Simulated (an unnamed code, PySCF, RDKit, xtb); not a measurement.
# Solving C2H2Se, step by step, part 2 of 2

Task: start from the formula C2H2Se, draw up candidate structures, narrow them down in stages, and characterise the one that lies lowest at 298.15 K.

xtb, the unnamed code and PySCF; isolated molecules.

## (13) Frequencies after a tight-binding relaxation (GFN2-xTB)

Contents of start.xyz:

```xyz
5
c538a
C     -0.691195     0.798032    -0.878494
C     -1.401856     1.573568    -0.111558
Se    -2.331384     2.588077     0.891687
H      0.242221     1.143293    -1.308273
H     -1.016340    -0.210971    -1.105143
```

Run with:

```
$ xtb start.xyz --gfn 2 --ohess tight
```

The log of the run, cut to the lines that bear on the results:

```text
* xtb version 6.7.1
[...]
          :  # basis functions                  20          :
[...]
          :  # electrons                        16          :
[...]
          :  Hamiltonian                  GFN2-xTB          :
[...]
          :  net charge                          0          :
          :  unpaired electrons                  0          :
[...]
   *** convergence criteria satisfied after 11 iterations ***
[...]
   *** GEOMETRY OPTIMIZATION CONVERGED AFTER 7 ITERATIONS ***
[...]
   *** convergence criteria satisfied after 3 iterations ***
[...]
         ::                     SUMMARY                     ::
         :::::::::::::::::::::::::::::::::::::::::::::::::::::
         :: total energy              -8.405725600637 Eh    ::
         :: gradient norm              0.000550280569 Eh/a0 ::
         :: HOMO-LUMO gap              1.932089017398 eV    ::
         ::.................................................::
         :: SCC energy                -8.535938263783 Eh    ::
         :: -> isotropic ES            0.002755401954 Eh    ::
         :: -> anisotropic ES         -0.000260393913 Eh    ::
         :: -> anisotropic XC          0.006816023937 Eh    ::
         :: -> dispersion             -0.002189793278 Eh    ::
         :: repulsion energy           0.130212663146 Eh    ::
         :: add. restraining           0.000000000000 Eh    ::
         :: total charge              -0.000000000000 e     ::
         :::::::::::::::::::::::::::::::::::::::::::::::::::::
[...]
         8        2.0000           -0.3687927             -10.0354 (HOMO)
         9                         -0.2977897              -8.1033 (LUMO)
[...]
     #   Z          covCN         q      C6AA      α(0)
     1   6          2.846    -0.127    31.242     9.161
     2   6          1.961     0.063    29.475     8.767
     3  34          0.994    -0.121   230.708    26.618
     4   1          0.926     0.093     1.855     2.130
     5   1          0.926     0.092     1.855     2.130
[...]
          | TOTAL ENERGY               -8.405725600637 Eh   |
          | TOTAL ENTHALPY             -8.373114809768 Eh   |
          | TOTAL FREE ENERGY          -8.403588598175 Eh   |
          | GRADIENT NORM               0.000550248383 Eh/α |
[...]
```

## (14) Electronic excitations (TD-B3LYP/def2-SVPD)

An in-house driver calls PySCF's response routines at TD-B3LYP/def2-SVPD; it has no typed input.

The log of the run:

```text
coarse grid: 22640 points
cycle   1  E = -2478.5816466578  dE = -5.800e-01  |g| = 2.853e-01  |ddm| = 3.357e+00
cycle   2  E = -2478.5653359813  dE =  1.631e-02  |g| = 3.683e-01  |ddm| = 6.101e-01
cycle   3  E = -2478.5967758692  dE = -3.144e-02  |g| = 8.433e-02  |ddm| = 4.121e-01
cycle   4  E = -2478.5991816230  dE = -2.406e-03  |g| = 9.150e-03  |ddm| = 1.399e-01
cycle   5  E = -2478.5991982726  dE = -1.665e-05  |g| = 6.903e-03  |ddm| = 2.162e-02
cycle   6  E = -2478.5992047489  dE = -6.476e-06  |g| = 3.453e-03  |ddm| = 1.066e-02
cycle   7  E = -2478.5992087283  dE = -3.979e-06  |g| = 2.813e-04  |ddm| = 4.306e-03
final grid: 46240 points
cycle   8  E = -2478.5991873431  dE =  7.175e-08  |g| = 5.995e-04  |ddm| = 2.706e-03
cycle   9  E = -2478.5991868351  dE =  5.080e-07  |g| = 1.462e-03  |ddm| = 2.112e-03
cycle  10  E = -2478.5991874432  dE = -6.081e-07  |g| = 1.043e-04  |ddm| = 1.523e-03
cycle  11  E = -2478.5991874463  dE = -3.097e-09  |g| = 1.153e-05  |ddm| = 1.285e-04
cycle  12  E = -2478.5991874464  dE = -6.639e-11  |g| = 3.236e-06  |ddm| = 2.025e-05
converged SCF energy = -2478.5991874464

Static polarisability (au): isotropic 55.847, principal 38.912 39.447 89.181

Singlet excitations
state   eV       nm        f      main configurations
  1   2.2793    544.0   0.00000   H->L 1.00
  2   4.9182    252.1   0.00021   H-1->L 0.52, H->L+1 0.45
  3   5.2994    234.0   0.00000   H-2->L 0.99
  4   5.5374    223.9   0.01349   H->L+2 1.00
  5   5.9198    209.4   0.00404   H->L+3 0.98
  6   6.2892    197.1   0.68175   H->L+1 0.41, H-1->L 0.32, H->L+6 0.23
  7   6.5916    188.1   0.00000   H-1->L+1 0.97
  8   6.7531    183.6   0.07256   H->L+5 0.97

Triplet excitations (Tamm-Dancoff, eV): 1.9609 3.2131 3.9911
```

The roots found:

| excited state | energy (eV) | strength |
| --- | --- | --- |
| 1 | 2.279 | 0.0000 |
| 2 | 4.918 | 0.0002 |
| 3 | 5.299 | 0.0000 |
| 4 | 5.537 | 0.0135 |
| 5 | 5.920 | 0.0040 |
| 6 | 6.289 | 0.6817 |
| 7 | 6.592 | 0.0000 |
| 8 | 6.753 | 0.0726 |

## (15) NMR shieldings (GIAO PBE0/pcSseg-1)

An in-house driver calls PySCF's response routines at GIAO PBE0/pcSseg-1; it has no typed input.

The log of the run:

```text
coarse grid: 22640 points
cycle   1  E = -2478.2355326325  dE = -6.740e-01  |g| = 6.869e-01  |ddm| = 2.477e+00
cycle   2  E = -2478.2261129238  dE =  9.420e-03  |g| = 4.892e-01  |ddm| = 4.519e-01
cycle   3  E = -2478.2484143490  dE = -2.230e-02  |g| = 2.025e-01  |ddm| = 4.098e-01
cycle   4  E = -2478.2593211465  dE = -1.091e-02  |g| = 3.877e-02  |ddm| = 2.142e-01
cycle   5  E = -2478.2596934098  dE = -3.723e-04  |g| = 8.131e-03  |ddm| = 3.692e-02
cycle   6  E = -2478.2597085441  dE = -1.513e-05  |g| = 4.216e-03  |ddm| = 1.050e-02
cycle   7  E = -2478.2597133238  dE = -4.780e-06  |g| = 9.299e-04  |ddm| = 5.023e-03
final grid: 46240 points
cycle   8  E = -2478.2597087916  dE =  5.563e-07  |g| = 1.737e-03  |ddm| = 2.934e-03
cycle   9  E = -2478.2597054187  dE =  3.373e-06  |g| = 3.871e-03  |ddm| = 5.416e-03
cycle  10  E = -2478.2597095852  dE = -4.167e-06  |g| = 2.396e-04  |ddm| = 3.708e-03
cycle  11  E = -2478.2597095969  dE = -1.172e-08  |g| = 4.444e-05  |ddm| = 2.028e-04
cycle  12  E = -2478.2597095974  dE = -4.438e-10  |g| = 1.264e-05  |ddm| = 2.971e-05
converged SCF energy = -2478.2597095974

GIAO shielding tensors (ppm)
atom      isotropic    diamagn.    paramagn.     s11        s22        s33       span
  0 C      120.734     258.274    -137.540      2.253    145.827    214.122    211.869
  1 C     -105.521     269.005    -374.526   -242.574    -84.105     10.116    252.690
  2 Se     889.226    2996.795   -2107.570    137.598    737.671   1792.408   1654.811
  3 H       26.522      29.131      -2.608     23.896     24.853     30.818      6.922
  4 H       26.522      29.840      -3.318     23.895     24.853     30.819      6.924
```

Isotropic shieldings (absolute, not shifts; non-relativistic, which misses 10 ppm and more beside bromine and heavier atoms):

| atoms | shielding (ppm) |
| --- | --- |
| C1 | 120.7 |
| C2 | -105.5 |
| Se3 | 889.2 |
| H4 | 26.52 |
| H5 | 26.52 |

## (16) The cation at the same geometry (PBE0/def2-TZVPD)

Contents of input.yaml:

```yaml
crystal:
  periodic: [false, false, false]
  atoms:
    - {symbol: C, position_ang: [-0.691195, 0.798032, -0.878494]}
    - {symbol: C, position_ang: [-1.401856, 1.573568, -0.111558]}
    - {symbol: Se, position_ang: [-2.331384, 2.588077, 0.891687]}
    - {symbol: H, position_ang: [0.242221, 1.143293, -1.308273]}
    - {symbol: H, position_ang: [-1.016340, -0.210971, -1.105143]}
basis:
  gaussian: {orbitals: def2-TZVPD}
hamiltonian: {xc: pbe0}
total_charge: 1
magnetization: {spin_polarized: true, initial_magnetization: 1}
```

Run with:

```
$ dft run input.yaml --threads 2 --pin off --max-ram 4350MiB --events-out events.jsonl --progress --plain --runs-dir runs
```

The log of the run:

```text
Warning: RAYON_NUM_THREADS=2 ignored (pool sized by the plan → 2); use --threads N
Functional definition: PBE0
  name "PBE0"
  parameter a = 0.25
  parameter kappa = 0.804
  parameter beta = 0.06672455060314922
  exchange = (1 - a)*pbe_x(kappa = kappa, mu = beta*pi^2/3) + a*exact_x
  correlation = pbe_c(beta = beta)
903 factors; their error is unknown
mean field evaluation 1: about -67409.4431 eV, gradient 7.0e1 eV
mean field evaluation 2: about -67291.1172 eV, gradient 1.4e2 eV
mean field evaluation 4: about -67435.8614 eV, gradient 4.2e0 eV
mean field evaluation 8: about -67435.9823 eV, gradient 1.8e-1 eV
mean field evaluation 16: about -67436.2672 eV, gradient 4.7e-3 eV
mean field -67436.26721615 eV, -2478.2371102498 hartree, gradient 6.6e-5 eV, S^2 0.786336; 0 other end points of the search recorded, 0 dependent functions left out
reference -67436.26723988 eV, -2478.2371111220 hartree; 24, 23 occupied and 125, 126 virtual orbitals, 903 factors
Total energy: -67436.26723988 eV, -2478.2371111220 hartree
```

It took 4.8 s on 2 threads of Arm Neoverse V1, shared host.

Difference from the parent: 8.63 eV.

## (17) The anion at the same geometry (PBE0/def2-TZVPD)

input.yaml: that of step 16 with these lines changed.

```diff
@@ -1 +1,3 @@
+basis:
+  gaussian: {orbitals: def2-TZVPD}
 crystal:
@@ -8,6 +10,5 @@
     - {symbol: H, position_ang: [-1.016340, -0.210971, -1.105143]}
-basis:
-  gaussian: {orbitals: def2-TZVPD}
 hamiltonian: {xc: pbe0}
-total_charge: 1
+total_charge: -1
 magnetization: {spin_polarized: true, initial_magnetization: 1}
+scf: {lower_state_search: "off"}
```

Run with:

```
$ dft run input.yaml --threads 2 --pin off --max-ram 4350MiB --events-out events.jsonl --progress --plain --runs-dir runs
```

The log of the run, cut to the lines that bear on the results:

```text
Warning: RAYON_NUM_THREADS=2 ignored (pool sized by the plan → 2); use --threads N
Functional definition: PBE0
  name "PBE0"
[...]
903 factors; their error is unknown
[...]
mean field -67445.42921843 eV, -2478.5738076233 hartree, gradient 5.8e-6 eV, S^2 0.759547; 0 other end points of the search recorded, 0 dependent functions left out
reference -67445.42925687 eV, -2478.5738090362 hartree; 25, 24 occupied and 124, 125 virtual orbitals, 903 factors
Total energy: -67445.42925687 eV, -2478.5738090362 hartree
Checks for a lower state left out: stability, starts, cluster_reference, orbital_swaps, neighbouring_geometries, increment
```

Wall time 2.9 s (2 threads of Arm Neoverse V1, shared host).

Parent less the species with the added electron: 0.53 eV.

## (18) The triplet at the same geometry (PBE0/def2-TZVPD)

Contents of input.yaml:

```yaml
basis:
  gaussian:
    orbitals: def2-TZVPD
crystal:
  periodic: [false, false, false]
  atoms:
    - symbol: C
      position_ang: [-0.691195, 0.798032, -0.878494]
    - symbol: C
      position_ang: [-1.401856, 1.573568, -0.111558]
    - symbol: Se
      position_ang: [-2.331384, 2.588077, 0.891687]
    - symbol: H
      position_ang: [0.242221, 1.143293, -1.308273]
    - symbol: H
      position_ang: [-1.016340, -0.210971, -1.105143]
magnetization:
  spin_polarized: true
  initial_magnetization: 2
hamiltonian:
  xc: pbe0
```

Run with:

```
$ dft run input.yaml --threads 2 --pin off --max-ram 4350MiB --events-out events.jsonl --progress --plain --runs-dir runs
```

The log of the run:

```text
Warning: RAYON_NUM_THREADS=2 ignored (pool sized by the plan → 2); use --threads N
Functional definition: PBE0
  name "PBE0"
  parameter a = 0.25
  parameter kappa = 0.804
  parameter beta = 0.06672455060314922
  exchange = (1 - a)*pbe_x(kappa = kappa, mu = beta*pi^2/3) + a*exact_x
  correlation = pbe_c(beta = beta)
903 factors; their error is unknown
mean field evaluation 1: about -67431.7029 eV, gradient 4.6e1 eV
mean field evaluation 2: about -67385.4393 eV, gradient 8.9e1 eV
mean field evaluation 4: about -67442.1383 eV, gradient 1.1e1 eV
mean field evaluation 8: about -67442.7075 eV, gradient 7.6e-2 eV
mean field evaluation 16: about -67442.9924 eV, gradient 2.7e-4 eV
mean field -67442.99240877 eV, -2478.4842565202 hartree, gradient 2.6e-5 eV, S^2 2.021279; 0 other end points of the search recorded, 0 dependent functions left out
reference -67442.99244820 eV, -2478.4842579692 hartree; 25, 23 occupied and 124, 126 virtual orbitals, 903 factors
Total energy: -67442.99244820 eV, -2478.4842579692 hartree
```

Run time: 4.5 s. Hardware: 2 threads of Arm Neoverse V1, shared host.

It lies 1.90 eV above the singlet.

## (19) Stability of the closed-shell solution (PBE0/def2-SVP)

Contents of mol.xyz:

```xyz
5
C2H2Se
C     -0.691195     0.798032    -0.878494
C     -1.401856     1.573568    -0.111558
Se    -2.331384     2.588077     0.891687
H      0.242221     1.143293    -1.308273
H     -1.016340    -0.210971    -1.105143
```

Contents of calc.py:

```python
from pyscf import gto, dft

molecule = gto.Mole()
molecule.atom = 'mol.xyz'
molecule.charge = 0
molecule.max_memory = 3100
molecule.verbose = 3
molecule.spin = 0
molecule.basis = 'def2-svp'
molecule.build()

ks = dft.RKS(molecule)
ks.xc = 'pbe0'
ks = ks.density_fit(auxbasis='def2-universal-jkfit')
ks.max_cycle = 100
ks.grids.level = 3
ks.kernel()
if not ks.converged:
    ks = ks.newton().run(ks.mo_coeff, ks.mo_occ)

e_tot = ks.e_tot
print('Final energy', e_tot)
mo_i, mo_e, stable_i, stable_e = ks.stability(internal=True, external=True, return_status=True)
print('stable: internal', stable_i, 'external', stable_e)
```

Run with:

```
$ OMP_NUM_THREADS=2 python calc.py
```

The log of the run:

```text
converged SCF energy = -2478.17470631109
Final energy -2478.17470631109
<class 'pyscf.df.df_jk.DFRKS'> wavefunction is stable in the internal stability analysis
<class 'pyscf.df.df_jk.DFRKS'> wavefunction is stable in the real -> complex stability analysis
<class 'pyscf.df.df_jk.DFRKS'> wavefunction is stable in the RHF/RKS -> UHF/UKS stability analysis
stable: internal True external True
```

## (20) What came out

What follows sums up all 2 parts.

| quantity | value |
| --- | --- |
| lowest structure found | C=C=[Se], singlet, C2v |
| next finalist | C#C[SeH], singlet, 10.5 kcal/mol higher in G |
| share at equilibrium, among the finalists | 100.0 % |
| funnel | 14 starts, 8 minima at GFN2-xTB, 8 screening runs, 3 relaxed, 3 ranked |
| harmonic wavenumbers, lowest and highest (B3LYP-D4/def2-TZVP) | 331 and 3206 cm⁻¹ |
| rotational constants, same geometry | 9.669, 0.1295, 0.1278 cm⁻¹ |
| dipole moment (PBE0/def2-TZVPD) | 1.15 D |
| HOMO energy (PBE0/def2-TZVPD) | -6.48 eV |
| LUMO energy (PBE0/def2-TZVPD) | -2.42 eV |
| HOMO–LUMO gap (PBE0/def2-TZVPD) | 4.06 eV |
| lowest excitation (TD-B3LYP/def2-SVPD) | 2.28 eV (f = 0.000) |
| strongest of the states computed, same level | 6.29 eV (f = 0.682) |
| lowest triplet excitation, same level, Tamm-Dancoff | 1.96 eV |
| vertical ionisation energy | 8.63 eV |
| vertical electron affinity | 0.53 eV |
| vertical triplet less singlet | +1.90 eV |

In words: The lowest structure found is `C=C=[Se]`. The margin of 10.5 kcal/mol over the next finalist is beyond the usual error of the last level; it says nothing of structures that weren't ranked. GFN2-xTB, HF/STO-3G, r2SCAN-D4/def2-SVP, B3LYP-D4/def2-TZVP, HF/def2-TZVPP and MP2/def2-TZVPP already put its bonding pattern lowest among the structures in one piece. Lowest found is not proven lowest: the search is finite, and each finalist counts with one conformer.
